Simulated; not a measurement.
A first try at an atomisation energy of BrH, using the program through its Python package.

`brh.xyz`
```text
2

Br   -0.59490    0.21495   -0.30084
H    -0.29490    0.21495   -0.30084
```

`tae.py`:
```python
'''Atomisation energy of BrH at the given geometry.'''

from collections import Counter

import dft as az


def energy_of(molecule, charge=0, unpaired=0):
    calc = molecule.calculation().basis(gaussian='cc-pVDZ').correlation('ccsd_t')
    if charge:
        calc = calc.charge(charge)
    if unpaired:
        calc = calc.spin('collinear', total=unpaired)
    return calc.run(threads=1).report['free_energy_ev']

molecule = az.Crystal.molecule_from_extxyz('brh.xyz')

# Hund ground states
unpaired = {'Br': 1, 'H': 1}
counts = Counter(site.symbol for site in molecule.cartesian_sites)
atom_energy = {s: energy_of(az.Crystal.molecule().atom(s, (0, 0, 0)), 0, unpaired[s]) for s in counts}
whole = energy_of(molecule, 0, 0)
for s, e in atom_energy.items():
    print(f'{s:2s} x{counts[s]}  {e:14.5f} eV')
print(f'BrH: {whole:.5f} eV')
split = sum(counts[s] * e for s, e in atom_energy.items()) - whole
print(f'atomisation energy (no zero-point term): {split:.3f} eV, {split / sum(counts.values()):.3f} eV an atom')
```

Running `python tae.py` prints:
```text
Br x1    -70000.94230 eV
H  x1       -13.58606 eV
BrH: -69706.15283 eV
atomisation energy (no zero-point term): -308.376 eV, -154.188 eV an atom
```

No error stopped it. What is wrong with the input all the same?

The fault: two atoms almost overlap. Mended:

```diff
--- brh.xyz
+++ brh.xyz
@@ -4 +4 @@
-H    -0.29490    0.21495   -0.30084
+H     0.59490   -0.21495    0.30084
```

The mended script runs so:

`python tae.py` gives:
```text
Br x1    -70000.94230 eV
H  x1       -13.58606 eV
BrH: -70018.30377 eV
atomisation energy (no zero-point term): 3.775 eV, 1.888 eV an atom
```

Notes:
- Total energies depend on the basis set; only differences at equal settings carry meaning.
- The geometry is a force-field or estimated start, not a minimum of this method, and the basis set is short of its limit. All parts are taken at fixed geometry, without zero-point energy.
- In double-zeta sets correlated atomisation energies come out some 10 to 15 % low.
- The spin-orbit lowering of heavy atoms is left out.
- Hardware and time: 1.1 s on 1 thread of Arm Neoverse V2, on a shared host, peak memory 0.14 GiB.

(Lines on the test bed's own set-up are left out of the output.)
